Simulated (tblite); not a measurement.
**GFN1-xTB run of H4AsNO (SMILES N[AsH]O)**

Aim: the energy difference between two shapes of H4AsNO at GFN1-xTB, from 2 runs. Input form: a Python script.

The calculation is run with tblite 0.8.0.

22 further runs of the same task are left out: 22 set aside as unsound or not needed.

**1. The system as given**

H4AsNO has 7 atoms, charge 0, and is taken as a singlet. As SMILES, `N[AsH]O`. Geometry: optimised at GFN1-xTB. This is one conformer, not always the lowest.

Bond lengths: N1–As2 1.865 Å, As2–O3 1.800 Å, N1–H4 1.010 Å, N1–H5 1.009 Å, As2–H6 1.509 Å, O3–H7 0.954 Å. Angles: N1–As2–O3 92.6°, N1–As2–H6 92.1°, O3–As2–H6 93.6°, As2–N1–H4 109.0°, As2–N1–H5 111.7°, As2–O3–H7 119.3°, H4–N1–H5 107.4°.

**2. Vibrational wavenumbers at GFN1-xTB**

geom.xyz reads:

```xyz
7

N     -0.522037     0.937871    -0.538763
As    -0.364210    -0.437293     0.711648
O      1.166865    -1.037104    -0.020271
H     -0.641396     0.534393    -1.456665
H     -1.328194     1.515939    -0.356413
H      0.347161     0.461404     1.693572
H      1.341801    -1.975211    -0.033108
```

run.py reads:

```python
import json
import numpy as np
from tblite.interface import Calculator
from tblite.interface import symbols_to_numbers
from ase.data import atomic_masses

symbols = list(map(str, np.loadtxt("geom.xyz", skiprows=2, usecols=0, dtype=str, ndmin=1)))
numbers = np.array(symbols_to_numbers(symbols))
positions = np.loadtxt("geom.xyz", skiprows=2, usecols=(1, 2, 3), ndmin=2) / 0.5291772

calc = Calculator("GFN1-xTB", numbers, positions, charge=0, uhf=0)
calc.set("verbosity", 0)
calc.set("accuracy", 0.01)
res = calc.singlepoint()
h = 0.005  # bohr
n = positions.size
H, D = np.zeros((n, n)), np.zeros((n, 3))
for a in range(n):
    g, d = [], []
    for sign in (1, -1):
        x = positions.ravel().copy()
        x[a] += sign * h
        calc.update(x.reshape(-1, 3))
        y = calc.singlepoint()
        g.append(y.get('gradient').ravel())
        d.append(y.get('dipole'))
    H[a], D[a] = (g[0] - g[1]) / (2 * h), (d[0] - d[1]) / (2 * h)
mass = np.repeat(atomic_masses[numbers], 3)
H = (H + H.T) / 2 / np.sqrt(np.outer(mass, mass))
# project out translations and rotations
com = positions - atomic_masses[numbers] @ positions / atomic_masses[numbers].sum()
T = [np.tile(v, len(numbers)) for v in np.eye(3)] + [np.cross(com, v).ravel() for v in np.eye(3)]
U, sv, _ = np.linalg.svd((np.array(T) * np.sqrt(mass)).T)
Q = U[:, (sv > 1e-3 * sv.max()).sum():]
w, V = np.linalg.eigh(Q.T @ H @ Q)
freq = np.sign(w) * np.sqrt(np.abs(w)) * 5140.487
inten = (((Q @ V).T / np.sqrt(mass)) @ D) ** 2
inten = inten.sum(axis=1) * 974.88
print(f"E = {res.get('energy'):.8f} Eh, max gradient {np.abs(res.get('gradient')).max():.2e} Eh/bohr")
print("mode   frequency/cm^-1   IR/(km/mol)")
for i, (v, s) in enumerate(zip(freq, inten), 1):
    print(f"{i:4d} {v:14.2f} {s:14.3f}")
zpe = freq[freq > 0].sum() / 2 / 219474.63
print(f"imaginary modes: {(freq < -10).sum()}, zero-point energy {zpe:.6f} Eh = {zpe * 2625.4996:.4f} kJ/mol")
out = {k: np.asarray(res.get(k)).tolist() for k in ("energy", "gradient", "charges", "dipole", "orbital-energies", "orbital-occupations")}
out.update(symbols=symbols, positions=(positions * 0.529177210903).tolist(), frequencies=freq.tolist(), intensities=inten.tolist(), zpe=zpe)
json.dump(out, open("results.json", "w"))
```

On the command line:

```console
$ python run.py
```

Output:

```text
E = -12.45117406 Eh, max gradient 1.36e-05 Eh/bohr
mode   frequency/cm^-1   IR/(km/mol)
   1          91.93         71.138
   2         127.93        237.469
   3         294.40         14.637
   4         561.44        173.946
   5         590.42         71.342
   6         676.60        173.569
   7         732.31        202.366
   8         794.50        113.262
   9         834.16         96.403
  10         894.57         78.279
  11        1497.03         79.225
  12        1972.41        612.420
  13        3453.80          6.439
  14        3516.89          1.629
  15        3746.48         71.581
imaginary modes: 0, zero-point energy 0.045073 Eh = 118.3398 kJ/mol
```

It took 0.65 s on 1 thread of Intel Xeon at 2.70GHz, shared host.

**3. The distorted shape: energy and gradient at GFN1-xTB**

xtb_job.py reads:

```python
import json
import numpy as np
from tblite.interface import Calculator
from tblite.interface import symbols_to_numbers

geometry = """
N     -0.634745     0.545003    -0.918205
As    -0.488525    -0.774167     0.378535
O      1.145875    -1.328307    -0.065605
H     -1.038475     0.179063    -1.775885
H     -1.237305     1.299713    -0.609265
H      0.188960     0.490740     1.697040
H      1.126195    -2.163367    -0.532145
"""
lines = [l.split() for l in geometry.strip().splitlines()]
symbols = [l[0] for l in lines]
numbers = np.array(symbols_to_numbers(symbols))
positions = np.array([l[1:4] for l in lines], float) / 0.529177210903

calc = Calculator("GFN1-xTB", numbers, positions, charge=0, uhf=0)
calc.set("verbosity", 0)
calc.set("accuracy", 0.1)
calc.add("spin-polarization", 1.0)
result = calc.singlepoint()

print(f"total energy: {result.get('energy') * 2625.4996:.8f} kJ/mol")
eps = np.atleast_2d(result.get("orbital-energies")) * 27.211386
occ = np.atleast_2d(result.get("orbital-occupations"))
filled = occ.sum(axis=0) if eps.shape[0] == 1 else occ[0]
homo = np.nonzero(filled > 0.5)[0].max()
print("  MO   occupation   energy/eV")
for i in range(max(0, homo - 4), min(eps.shape[1], homo + 5)):
    print(f"{i + 1:4d} {filled[i]:10.4f} {eps[0, i]:12.4f}")
mu = result.get("dipole") * 2.541746
print(f"dipole: {np.linalg.norm(mu):.4f} D, components " + " ".join(f"{c:.4f}" for c in mu))
q = result.get("charges")
g = result.get("gradient")
print("atom     charge      dE/dx        dE/dy        dE/dz   (Eh/bohr)")
for i, s in enumerate(symbols):
    print(f"{s:<2}{i + 1:<3} {q[i]:9.4f} {g[i, 0]:12.7f} {g[i, 1]:12.7f} {g[i, 2]:12.7f}")
print(f"gradient norm {np.linalg.norm(g):.6f} Eh/bohr")
out = {k: np.asarray(result.get(k)).tolist() for k in ("energy", "gradient", "charges", "dipole", "orbital-energies", "orbital-occupations")}
out.update(symbols=symbols, positions=(positions * 0.529177210903).tolist())
json.dump(out, open("results.json", "w"))
```

On the command line:

```console
$ python xtb_job.py
```

Output:

```text
total energy: -32605.54246040 kJ/mol
  MO   occupation   energy/eV
   6     1.0000     -14.8466
   7     1.0000     -14.4982
   8     1.0000     -13.1028
   9     1.0000     -12.2797
  10     1.0000     -11.2968
  11     0.0000      -7.0879
  12     0.0000      -5.4877
  13     0.0000      -3.5852
  14     0.0000      -3.1690
dipole: 4.5512 D, components -3.3263 -1.7992 -2.5321
atom     charge      dE/dx        dE/dy        dE/dz   (Eh/bohr)
N 1     -0.4344    0.0048992   -0.0043524    0.0046450
As2      0.2199   -0.0166309   -0.0386789   -0.0436460
O 3     -0.4944    0.0023056    0.0045876    0.0047190
H 4      0.1970   -0.0032750   -0.0012612   -0.0043760
H 5      0.2003   -0.0017454    0.0030197    0.0014071
H 6     -0.0400    0.0199263    0.0368553    0.0382725
H 7      0.3516   -0.0054798   -0.0001701   -0.0010215
gradient norm 0.084188 Eh/bohr
```

It took 0.18 s on 1 thread of Intel Xeon at 2.70GHz, shared host.

**4. What came out**

Level: GFN1-xTB.

| quantity | value |
| --- | --- |
| first shape: total energy | -12.45117 Eh |
| first shape: dipole moment | 2.81 D |
| first shape: HOMO energy | -11.00 eV |
| first shape: LUMO energy | -5.67 eV |
| first shape: HOMO–LUMO gap | 5.33 eV |
| first shape: largest force on an atom | 0.001 eV/Å |
| first shape: lowest harmonic wavenumber | 92 cm⁻¹ |
| first shape: highest harmonic wavenumber | 3746 cm⁻¹ |
| first shape: zero-point energy | 118.3 kJ/mol |
| distorted shape: total energy | -12.41880 Eh |
| distorted shape: dipole moment | 4.55 D |
| distorted shape: HOMO energy | -11.30 eV |
| distorted shape: LUMO energy | -7.09 eV |
| distorted shape: HOMO–LUMO gap | 4.21 eV |
| distorted shape: largest force on an atom | 3.118 eV/Å |
| energy change with the atoms displaced | 0.881 eV |

In words: With the atoms displaced the energy rises by 0.88 eV (20.3 kcal/mol). All 15 modes (first shape) are real, so the shape is a minimum at this level. Mulliken charges (first shape) run from -0.51 on O3 to +0.35 on H7.
